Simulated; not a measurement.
# SrAl3: from a guess to a relaxed structure, part 2 of 2

Aim: relax a trial structure of SrAl3 and see where it ends.

DFT PBE, scalar-relativistic, plane waves, PAW. The steps go on from the part before.

## 4. Relaxation on the finer mesh

The end of the coarse run is made exact in the group found at a tolerance of 0.06 Å and reduced to its primitive cell.

input.yaml reads:

```yaml
crystal:
  lattice:
    - [5.2546282362, 0.0, 0.0]
    - [-2.6273141181, 4.55064154, 0.0]
    - [0.0, 0.0, 6.2997768568]
  atoms:
    - { symbol: Sr, position: [0.0, 0.0, 0.0] }
    - { symbol: Al, position: [0.3333333333, 0.6666666667, 0.0] }
    - { symbol: Al, position: [0.6666666667, 0.3333333333, 0.0] }
    - { symbol: Al, position: [0.0, 0.0, 0.5] }
basis:
  ecutwfc: 420
kpoints:
  mp_grid: { grid: [12, 12, 8] }
hamiltonian:
  xc: pbe
scf:
  occupations: { method: gaussian, width: 0.1 }
output:
  forces: true
  stress: true
  eigenvalues: true
relax:
  adjacent_minimum: "off"
  f_tol: 0.01
  max_steps: 80
  cell: { stress_tol: 0.05 }
```

Command:

```
> dft run input.yaml --threads 1 --pin off --max-ram 2560MiB --backend cpu --events-out ev --progress --plain --runs-dir out
```

Standard output:

```text
Warning: RAYON_NUM_THREADS=1 ignored (pool sized by the plan → 1); use --threads N
Engine: dft, x86_64-unknown-linux-gnu
Pseudopotentials: kind: paw
Pseudopotential: Sr, paw, valence charge 10, recommended cutoff 420 eV (normal), Sr.paw
Pseudopotential: Al, paw, valence charge 3, recommended cutoff 420 eV (normal), Al.paw
Functional definition: PBE
  parameter kappa = 0.804
  parameter beta = 0.06672455060314922
  exchange = pbe_x(kappa = kappa, mu = beta*pi^2/3)
  correlation = pbe_c(beta = beta)
Crystal: 4 atoms, lattice volume = 150.640 Å³
Basis set: ecut = 420 eV, 2991 PW (Γ), exchange–correlation on 72×72×90 points (8 copies of the dense FFT grid, shifted against one another)
Bands: 14, of which v1, the nominal top of the filled ones, is band 10 counted from 1 (9 counted from 0)
Symmetry: 24 space group operations
Space group: P6/mmm (ITA 191), of the structure as read, at distance tolerance 5.3e-5 Å
k-points: 95 of 1152
Non-local potential: Sr, projectors of the file, l = 0: 3, l = 1: 2, l = 2: 2
Non-local potential: Al, projectors of the file, l = 0: 2, l = 1: 2, l = 2: 1
PAW form: soft (Blöchl's): semilocal exchange-correlation on the pseudo side does not see the compensation charge
PAW one-centre angular grid: Sr, 110 points (default); XC on 64 Gauss nodes
PAW one-centre angular grid: Al, 110 points (default); XC on 64 Gauss nodes
Initial density: superposition of atomic densities (neutral atoms: chi_scale 0, normalization atom), corrected by the library's trained network
Initial wavefunctions: pseudopotential atomic-orbital guess
Functional: x = pbe(κ = 0.804, μ = 0.2195149727645171), c = pbe(β = 0.06672455060314922)
SCF iter   1: F=—  HF=-5153.217672 eV  |F-HF|=—  |Δ(HF+E_count)|=         —  Δρ=4.61e-3  dr2=1.64e-1  ethr=1.77e-3  ⟨swp⟩=7.7  Hψ=10344  notcnv=0
preconditioner: auto → Kerker (q_TF=auto, 1.932 Å⁻¹)  [metal: Δε(μ)=0.034 eV  Ē_g=4.218 eV  σ=0.100 eV  W_gap=0.19  n_scr=20 (ndim 8)  ℏωp=10.0 eV  f_vac=0.000  D(μ)=2.63/eV (n_scr^D=20)]
SCF iter   2: F=—  HF=-5153.193132 eV  |F-HF|=—  |Δ(HF+E_count)|=   2.45e-2  Δρ=2.78e-3  dr2=5.96e-2  ethr=8.63e-4  ⟨swp⟩=1.4  Hψ=2156  notcnv=0  defer=3
SCF iter   3: F=—  HF=-5153.179581 eV  |F-HF|=—  |Δ(HF+E_count)|=   1.36e-2  Δρ=5.63e-4  dr2=1.94e-3  ethr=3.14e-4  ⟨swp⟩=2.1  Hψ=1677  notcnv=0  defer=3
SCF iter   4: F=—  HF=-5153.179412 eV  |F-HF|=—  |Δ(HF+E_count)|=   1.69e-4  Δρ=1.69e-4  dr2=1.52e-4  ethr=1.02e-5  ⟨swp⟩=2.2  Hψ=2095  notcnv=0  defer=7
SCF iter   5: F=—  HF=-5153.179480 eV  |F-HF|=—  |Δ(HF+E_count)|=   6.76e-5  Δρ=6.27e-5  dr2=1.70e-5  ethr=8.01e-7  ⟨swp⟩=2.0  Hψ=1791  notcnv=0  defer=7
SCF iter   6: F=—  HF=-5153.179414 eV  |F-HF|=—  |Δ(HF+E_count)|=   6.59e-5  Δρ=2.20e-5  dr2=1.58e-6  ethr=8.97e-8  ⟨swp⟩=2.0  Hψ=1803  notcnv=0  defer=10
SCF iter   7: F=-5153.179417 eV  HF=-5153.179417 eV  |F-HF|=1.30e-7  |Δ(HF+E_count)|=   3.00e-6  Δρ=5.49e-6  dr2=7.84e-8  ethr=5.26e-10  ⟨swp⟩=6.4  Hψ=8553  notcnv=0
SCF 1 converged in 7 iterations: F = -5153.179417 eV  dr2 = 7.84e-8
relax step   1: F+E_penalty+E_count = -5153.17941677 eV  Δ(F+E_penalty+E_count) = +0.000e0 eV  max|allowed force component| = 1.503e-17 eV/Å  Δτ_max = 0.0000 Å  P = +0.203 GPa  Ω = 150.640 Å³  (7 SCF iters, dr2 threshold 1.00e-7 eV, accepted)
Crystal: 4 atoms, lattice volume = 151.679 Å³
Initial density: handed on by an earlier stage of this run
Initial wavefunctions: those handed on with the density
iter 1 solved again at ethr=2.69e-6 eV; its pass at ethr=3.10e-3 eV (dr2=5.12e-4 eV) is discarded
SCF iter   1: F=—  HF=-5153.180445 eV  |F-HF|=—  |Δ(HF+E_count)|=         —  Δρ=2.56e-4  dr2=5.39e-4  ethr=2.69e-6  ⟨swp⟩=2.2  Hψ=9838  notcnv=0
preconditioner: auto → Kerker (q_TF=auto, 1.930 Å⁻¹)  [metal: Δε(μ)=0.033 eV  Ē_g=4.174 eV  σ=0.100 eV  W_gap=0.18  n_scr=20 (ndim 8)  ℏωp=10.0 eV  f_vac=0.000  D(μ)=2.53/eV (n_scr^D=20)]
SCF iter   2: F=—  HF=-5153.180354 eV  |F-HF|=—  |Δ(HF+E_count)|=   9.04e-5  Δρ=1.60e-4  dr2=2.24e-4  ethr=2.69e-6  ⟨swp⟩=1.1  Hψ=1339  notcnv=0
SCF iter   3: F=—  HF=-5153.180288 eV  |F-HF|=—  |Δ(HF+E_count)|=   6.65e-5  Δρ=3.57e-5  dr2=1.30e-5  ethr=1.18e-6  ⟨swp⟩=2.2  Hψ=1636  notcnv=0
SCF iter   4: F=—  HF=-5153.180197 eV  |F-HF|=—  |Δ(HF+E_count)|=   9.06e-5  Δρ=1.69e-5  dr2=1.38e-6  ethr=6.84e-8  ⟨swp⟩=2.1  Hψ=1643  notcnv=0
SCF iter   5: F=-5153.180198 eV  HF=-5153.180198 eV  |F-HF|=1.44e-7  |Δ(HF+E_count)|=   9.31e-7  Δρ=4.81e-6  dr2=7.86e-8  ethr=7.04e-10  ⟨swp⟩=4.9  Hψ=7083  notcnv=0
SCF 2 converged in 5 iterations: F = -5153.180198 eV  dr2 = 7.86e-8
relax step   2: F+E_penalty+E_count = -5153.18019833 eV  Δ(F+E_penalty+E_count) = -7.816e-4 eV  max|allowed force component| = 2.313e-18 eV/Å  Δτ_max = 0.0000 Å  P = +0.064 GPa  Ω = 151.679 Å³  energy of the carried Pulay correction = -8.509e-5 eV  (5 SCF iters, dr2 threshold 1.34e-7 eV, accepted)
Crystal: 4 atoms, lattice volume = 152.246 Å³
iter 1 solved again at ethr=4.57e-7 eV; its pass at ethr=3.10e-3 eV (dr2=8.69e-5 eV) is discarded
SCF iter   1: F=—  HF=-5153.180431 eV  |F-HF|=—  |Δ(HF+E_count)|=         —  Δρ=1.08e-4  dr2=7.87e-5  ethr=4.57e-7  ⟨swp⟩=2.5  Hψ=10081  notcnv=0
preconditioner: auto → Kerker (q_TF=auto, 1.929 Å⁻¹)  [metal: Δε(μ)=0.034 eV  Ē_g=4.170 eV  σ=0.100 eV  W_gap=0.19  n_scr=20 (ndim 8)  ℏωp=10.0 eV  f_vac=0.000  D(μ)=2.52/eV (n_scr^D=20)]
SCF iter   2: F=—  HF=-5153.180335 eV  |F-HF|=—  |Δ(HF+E_count)|=   9.62e-5  Δρ=6.92e-5  dr2=3.68e-5  ethr=4.14e-7  ⟨swp⟩=1.0  Hψ=1330  notcnv=0
SCF iter   3: F=—  HF=-5153.180323 eV  |F-HF|=—  |Δ(HF+E_count)|=   1.12e-5  Δρ=1.52e-5  dr2=1.65e-6  ethr=1.94e-7  ⟨swp⟩=2.1  Hψ=1743  notcnv=0
SCF iter   4: F=—  HF=-5153.180323 eV  |F-HF|=—  |Δ(HF+E_count)|=   7.72e-7  Δρ=7.85e-6  dr2=2.16e-7  ethr=8.69e-9  ⟨swp⟩=2.1  Hψ=1780  notcnv=0
SCF iter   5: F=-5153.180323 eV  HF=-5153.180323 eV  |F-HF|=2.74e-8  |Δ(HF+E_count)|=   1.84e-7  Δρ=2.38e-6  dr2=1.57e-8  ethr=1.73e-10  ⟨swp⟩=6.3  Hψ=6154  notcnv=0
SCF 3 converged in 5 iterations: F = -5153.180323 eV  dr2 = 1.57e-8
relax step   3: F+E_penalty+E_count = -5153.18032287 eV  Δ(F+E_penalty+E_count) = -1.245e-4 eV  max|allowed force component| = 8.095e-18 eV/Å  Δτ_max = 0.0000 Å  P = +0.005 GPa  Ω = 152.246 Å³  energy of the carried Pulay correction = -1.328e-4 eV  (5 SCF iters, dr2 threshold 3.28e-8 eV, accepted)
Initial wavefunctions: pseudopotential atomic-orbital guess (no wavefunctions were taken with the density)
iter 1 solved again at ethr=1.70e-7 eV; its pass at ethr=3.10e-3 eV (dr2=3.23e-5 eV) is discarded
SCF iter   1: F=—  HF=-5153.180548 eV  |F-HF|=—  |Δ(HF+E_count)|=         —  Δρ=4.81e-6  dr2=1.93e-8  ethr=1.70e-7  ⟨swp⟩=4.2  Hψ=15185  notcnv=0
eigensolver tolerance schedule: the retry pair's looser diagonalisation over-reported the residual by 1666.39 of it (diagonalisation noise at 0.10 of the residual, at the tolerance the schedule requests for it); recorded, not acted on — ethr = c·dr2/N_el stays at c = 1.0e-1
preconditioner: auto → Kerker (q_TF=auto, 1.929 Å⁻¹)  [metal: Δε(μ)=0.035 eV  Ē_g=4.170 eV  σ=0.100 eV  W_gap=0.19  n_scr=20 (ndim 8)  ℏωp=10.0 eV  f_vac=0.000  D(μ)=2.51/eV (n_scr^D=20)]
SCF iter   2: F=—  HF=-5153.180465 eV  |F-HF|=—  |Δ(HF+E_count)|=   8.30e-5  Δρ=2.68e-6  dr2=9.36e-9  ethr=1.02e-10  ⟨swp⟩=3.1  Hψ=2848  notcnv=0
SCF iter   3: F=—  HF=-5153.180465 eV  |F-HF|=—  |Δ(HF+E_count)|=   9.42e-8  Δρ=8.03e-7  dr2=3.20e-9  ethr=4.93e-11  ⟨swp⟩=2.0  Hψ=1871  notcnv=0
SCF iter   4: F=—  HF=-5153.180465 eV  |F-HF|=—  |Δ(HF+E_count)|=   3.29e-9  Δρ=4.73e-7  dr2=9.47e-10  ethr=1.69e-11  ⟨swp⟩=2.0  Hψ=1794  notcnv=0
SCF iter   5: F=—  HF=-5153.180465 eV  |F-HF|=—  |Δ(HF+E_count)|=   1.15e-9  Δρ=8.45e-8  dr2=4.79e-11  ethr=4.98e-12  ⟨swp⟩=2.0  Hψ=1852  notcnv=0
SCF iter   6: F=-5153.180465 eV  HF=-5153.180465 eV  |F-HF|=9.09e-13  |Δ(HF+E_count)|=  2.73e-12  Δρ=3.76e-8  dr2=1.36e-12  ethr=1.00e-12  ⟨swp⟩=5.5  Hψ=5624  notcnv=0
SCF 4 converged in 6 iterations: F = -5153.180465 eV  dr2 = 1.36e-12
relax step   4: F+E_penalty+E_count = -5153.18046535 eV  Δ(F+E_penalty+E_count) = -1.425e-4 eV  max|allowed force component| = 4.626e-18 eV/Å  Δτ_max = 0.0000 Å  P = +0.007 GPa  Ω = 152.246 Å³  stress off target by 3.25e-2 GPa  SCF on the basis re-selected at this cell (its energy is not comparable with the rows above)  (6 SCF iters)
basis re-selected at this cell: Δ(F+E_penalty+E_count) = -1.425e-4 eV, ΔP = +0.001 GPa vs the last step (what re-selecting the basis moved, of the pressure what is left beyond the Pulay correction that the steps carried, after the strain that the cell walked since its last selection, with what the two solves' SCF thresholds leave and, on support functions, any second-order correction that the steps lacked; it is no measure of the basis error at this ecutwfc). This SCF's stress stands 3.25e-2 GPa from its target on what of the cell is left free (relax.cell.stress_tol is 5.00e-2 GPa) and its largest allowed force component is 4.63e-18 eV/Å (relax.f_tol is 1.00e-2 eV/Å): within both
SCF converged after 6 iterations
Free energy (F): -5153.180465 eV
Harris-Foulkes:  -5153.180465 eV  (|F-HF|=9.09e-13)
Internal energy: -5153.167908 eV  (E = F + TS)
E sigma→0 (E₀):  -5153.174187 eV
Entropy (-TS):   -0.012557 eV (-3.139 meV/atom)
Fermi energy:    2.957185 eV
--- Per-component energies (eV) ---
  E_band       = -149.923201
  E_kinetic    = 301.854115
  E_local      = -1057.548355  (includes V_loc(G=0)·N_el)
  E_nonlocal   = 235.690666
  E_hartree    = 329.887016
  E_xc         = -284.809668
  E_vxc        = -238.547702  (∫ρ·V_xc dr)
  E_paw        = -4096.183032  (= ΣΔE_a)
  E_vpaw       = -51.145952  (= ΣTr[D̂ρ^β])
  E_aug_tail   = -0.000007  (compensation charges beyond the density's cutoff)
  E_ewald      = -582.058643
  E_smearing   = -0.012557  (= −TS)
  E_closure    = -0.000000  (closes the sum)
  Σ components = -5153.180465   (vs F -5153.180465, Δ=0.00e0)
--- Forces (eV/Å), atoms counted from 1 ---
  atom   1  Sr    -0.00000000     0.00000000     0.00000000
  atom   2  Al    -0.00000000     0.00000000     0.00000000
  atom   3  Al     0.00000000    -0.00000000    -0.00000000
  atom   4  Al     0.00000000     0.00000000     0.00000000
  max |Σ_I F_I| component: 2.89e-19 eV/Å
--- Stress (GPa, compression-positive) ---
       -0.005850       0.000000      -0.000000
       -0.000000      -0.005850      -0.000000
       -0.000000      -0.000000       0.032482
  P = ⅓ Tr σ = 0.0069 GPa (0.069 kbar)
--- Band table (eV; the first three rows and the last of 95) ---
  k-point 0: bands = ["-32.1994", "-14.3987", "-14.3987", "-14.3045", "-3.7693", "-1.3098", "1.4868", "1.4868", "1.7332", "2.1804", "4.3862", "4.3862", "5.7616", "5.8115"]
  k-point 1: bands = ["-32.1993", "-14.3987", "-14.3987", "-14.3053", "-3.7452", "-1.3455", "1.4907", "1.4907", "1.7953", "2.1862", "4.3375", "4.3375", "5.2853", "5.7882"]
  k-point 2: bands = ["-32.1993", "-14.3987", "-14.3987", "-14.3072", "-3.6841", "-1.4350", "1.5002", "1.5002", "1.9896", "2.2003", "4.2316", "4.2316", "4.4569", "5.7535"]
  k-point 94: bands = ["-32.1983", "-14.4307", "-14.4307", "-14.3060", "-1.5547", "-1.5547", "-0.9841", "0.5835", "1.9475", "1.9475", "3.0476", "4.7969", "4.7969", "6.0143"]
--- Relaxed structure (3 steps of the walk, 3 accepted, 1 SCFs on fresh bases) ---
  F+E_penalty+E_count = -5153.18046535 eV   max|allowed force component| = 4.626e-18 eV/Å   (the final SCF, on the basis selected at the relaxed cell)
  cell:  # Å, volume = 152.2457 Å³
    - [5.273159150453479, -1.0701159172401678e-33, -6.899813782791699e-19]
    - [-2.6365795752267394, 4.566689782491081, 3.44990689139585e-19]
    - [-8.272190768049077e-19, 7.600890358977066e-35, 6.3222656952125895]
  atoms:
    - { symbol: Sr, position: [-4.157411030396609e-35, -2.5900282236369874e-36, 0.0] }
    - { symbol: Al, position: [0.3333333333333333, 0.6666666666666667, 5.7895915521779625e-36] }
    - { symbol: Al, position: [0.6666666666666667, 0.3333333333333333, 0.0] }
    - { symbol: Al, position: [-4.81482486096809e-35, -1.3390996986038037e-35, 0.5] }
```

Run time: 36 s. Hardware: 1 thread of Intel Xeon at 2.80GHz (Skylake/Cascade Lake), shared host; peak memory 0.56 GiB.

Relaxation path:

| step | E - E(step 1) (eV/cell) | largest force component (eV/Å) | pressure (GPa) | volume (Å³) |
| --- | --- | --- | --- | --- |
| 1 | 0.0000 | 0.0000 | 0.20 | 150.64 |
| 2 | -0.0008 | 0.0000 | 0.06 | 151.68 |
| 3 | -0.0009 | 0.0000 | 0.01 | 152.25 |
| 4 | -0.0010 | 0.0000 | 0.01 | 152.25 |

Step 1 is the start. Step 4 repeats the geometry before it on a plane-wave basis chosen anew for that cell, so its energy need not be comparable with the rows above.

|  | before | after | change |
| --- | --- | --- | --- |
| a (Å) | 5.255 | 5.273 | +0.4 % |
| b (Å) | 5.255 | 5.273 | +0.4 % |
| c (Å) | 6.300 | 6.322 | +0.4 % |
| volume (Å³/atom) | 37.66 | 38.06 | +1.1 % |
| shortest distance (Å) | 3.034 | 3.044 | +0.4 % |
| space group (0.01 Å) | P6/mmm | P6/mmm | same |

Forces and stress were held to the start's 24 operations: a distortion of lower symmetry was not tested.

## 5. Changing settings: preconditioner resta

input.yaml reads:

```yaml
crystal:
  lattice:
    - [5.2731591505, 0.0, 0.0]
    - [-2.6365795752, 4.5666897825, 0.0]
    - [0.0, 0.0, 6.3222656952]
  atoms:
    - { symbol: Sr, position: [0.0, 0.0, 0.0] }
    - { symbol: Al, position: [0.3333333333, 0.6666666667, 0.0] }
    - { symbol: Al, position: [0.6666666667, 0.3333333333, 0.0] }
    - { symbol: Al, position: [0.0, 0.0, 0.5] }
basis:
  ecutwfc: 420
kpoints:
  mp_grid: { grid: [12, 12, 8] }
hamiltonian:
  xc: pbe
scf:
  occupations: { method: gaussian, width: 0.1 }
  mixing: { preconditioner: resta }
output:
  forces: true
  eigenvalues: true
  stress: true
```

Command:

```
> dft run input.yaml --threads 1 --pin off --max-ram 2560MiB --backend cpu --events-out ev --progress --plain --runs-dir out
```

Standard output:

```text
Warning: RAYON_NUM_THREADS=1 ignored (pool sized by the plan → 1); use --threads N
[... 9 set-up lines as earlier in the session ...]
Crystal: 4 atoms, lattice volume = 152.246 Å³
Basis set: ecut = 420 eV, 2991 PW (Γ), exchange–correlation on 72×72×90 points (8 copies of the dense FFT grid, shifted against one another)
Bands: 14, of which v1, the nominal top of the filled ones, is band 10 counted from 1 (9 counted from 0)
[... 2 set-up lines as earlier in the session ...]
k-points: 95 of 1152
[... 8 set-up lines as earlier in the session ...]
SCF iter   1: F=—  HF=-5153.218359 eV  |F-HF|=—  |Δ(HF+E_count)|=         —  Δρ=4.59e-3  dr2=1.64e-1  ethr=1.77e-3  ⟨swp⟩=7.8  Hψ=10372  notcnv=0
preconditioner: resta → none: no Penn estimate of ε∞ (the spectrum reads as a metal's), so the residual is mixed unfiltered; type scf.mixing.eps_inf to filter at a value of your own  [metal: Δε(μ)=0.012 eV  Ē_g=4.202 eV  σ=0.100 eV  W_gap=0.07  ℏωp=10.0 eV]
SCF iter   2: F=—  HF=-5153.195672 eV  |F-HF|=—  |Δ(HF+E_count)|=   2.27e-2  Δρ=3.03e-3  dr2=6.67e-2  ethr=8.62e-4  ⟨swp⟩=3.0  Hψ=3182  notcnv=0  defer=10
SCF iter   3: F=—  HF=-5153.180375 eV  |F-HF|=—  |Δ(HF+E_count)|=   1.53e-2  Δρ=1.08e-3  dr2=2.49e-3  ethr=3.51e-4  ⟨swp⟩=2.1  Hψ=1760  notcnv=0  defer=10
SCF iter   4: F=—  HF=-5153.180558 eV  |F-HF|=—  |Δ(HF+E_count)|=   1.83e-4  Δρ=1.32e-4  dr2=8.70e-5  ethr=1.31e-5  ⟨swp⟩=2.3  Hψ=2337  notcnv=0  defer=8
SCF iter   5: F=—  HF=-5153.180464 eV  |F-HF|=—  |Δ(HF+E_count)|=   9.44e-5  Δρ=3.39e-5  dr2=1.51e-6  ethr=4.58e-7  ⟨swp⟩=2.4  Hψ=1886  notcnv=0  defer=8
SCF iter   6: F=—  HF=-5153.180465 eV  |F-HF|=—  |Δ(HF+E_count)|=   1.84e-6  Δρ=5.28e-6  dr2=1.40e-7  ethr=5.26e-10  ⟨swp⟩=9.3  Hψ=8847  notcnv=0
SCF iter   7: F=-5153.180465 eV  HF=-5153.180465 eV  |F-HF|=4.07e-9  |Δ(HF+E_count)|=   1.31e-9  Δρ=1.33e-6  dr2=7.19e-9  ethr=5.26e-10  ⟨swp⟩=5.0  Hψ=4550  notcnv=0
SCF 1 converged in 7 iterations: F = -5153.180465 eV  dr2 = 7.19e-9
SCF converged after 7 iterations
Free energy (F): -5153.180465 eV
Harris-Foulkes:  -5153.180465 eV  (|F-HF|=4.07e-9)
Internal energy: -5153.167908 eV  (E = F + TS)
E sigma→0 (E₀):  -5153.174187 eV
Entropy (-TS):   -0.012558 eV (-3.139 meV/atom)
Fermi energy:    2.957206 eV
--- Per-component energies (eV) ---
  E_band       = -149.922084
  E_kinetic    = 301.853423
  E_local      = -1057.546279  (includes V_loc(G=0)·N_el)
  E_nonlocal   = 235.690356
  E_hartree    = 329.885712
  E_xc         = -284.809480
  E_vxc        = -238.547470  (∫ρ·V_xc dr)
  E_paw        = -4096.182990  (= ΣΔE_a)
  E_vpaw       = -51.145934  (= ΣTr[D̂ρ^β])
  E_aug_tail   = -0.000007  (compensation charges beyond the density's cutoff)
  E_ewald      = -582.058643
  E_smearing   = -0.012558  (= −TS)
  E_closure    = -0.000000  (closes the sum)
  Σ components = -5153.180465   (vs F -5153.180465, Δ=0.00e0)
--- Forces (eV/Å), atoms counted from 1 ---
  atom   1  Sr    -0.00000000     0.00000000     0.00000000
  atom   2  Al    -0.00000000     0.00000000     0.00000000
  atom   3  Al     0.00000000     0.00000000    -0.00000000
  atom   4  Al     0.00000000     0.00000000     0.00000000
  max |Σ_I F_I| component: 1.21e-31 eV/Å
--- Stress (GPa, compression-positive) ---
       -0.005871       0.000000      -0.000000
        0.000000      -0.005871      -0.000000
       -0.000000      -0.000000       0.032527
  P = ⅓ Tr σ = 0.0069 GPa (0.069 kbar)
--- Band table (eV; the first three rows and the last of 95) ---
  k-point 0: bands = ["-32.1992", "-14.3986", "-14.3986", "-14.3044", "-3.7693", "-1.3098", "1.4869", "1.4869", "1.7332", "2.1804", "4.3862", "4.3862", "5.7616", "5.8116"]
  k-point 1: bands = ["-32.1992", "-14.3986", "-14.3986", "-14.3052", "-3.7452", "-1.3455", "1.4907", "1.4907", "1.7953", "2.1862", "4.3375", "4.3375", "5.2853", "5.7882"]
  k-point 2: bands = ["-32.1992", "-14.3986", "-14.3986", "-14.3071", "-3.6841", "-1.4350", "1.5002", "1.5002", "1.9896", "2.2003", "4.2316", "4.2316", "4.4570", "5.7536"]
  k-point 94: bands = ["-32.1982", "-14.4305", "-14.4305", "-14.3059", "-1.5547", "-1.5547", "-0.9841", "0.5835", "1.9475", "1.9475", "3.0476", "4.7969", "4.7969", "6.0143"]
```

Wall time 9.2 s (1 thread of Intel Xeon at 2.80GHz (Skylake/Cascade Lake), shared host); peak memory 0.51 GiB.

```tsv
run	ending	energy change	pressure (GPa)	gap (eV)	force (eV/Å)	cycles	time
step 4	converged	0	0.0	0.00	0.00	-	36 s
variant	converged	0.0 meV/atom	0.0	0.00	0.00	7	9.2 s
```

With the changed mixing the energy agrees within 0.5 meV/atom.

## 6. Results

This closing draws on all 2 parts. Changes of volume or cell count from the first structure of part 1.

```
                              quantity                                                                       value
symmetry at the end (tolerance 0.05 Å)                                                space group P6/mmm (No. 191)
                     conventional cell  a = 5.273 Å, b = 5.273 Å, c = 6.322 Å, α = 90.00°, β = 90.00°, γ = 120.00°
                                volume                                                               38.06 Å³/atom
              energy over the elements                                                               +0.89 eV/atom
                       gap on the mesh                                                                none (metal)
```

In words: The space group P6/mmm (No. 191) is kept, and the volume per atom grows by 64.8 % from the first guess. The formation energy is positive, so the separate elements lie lower. No finished test with a distortion of lower symmetry is shown, so the end may be a saddle point.
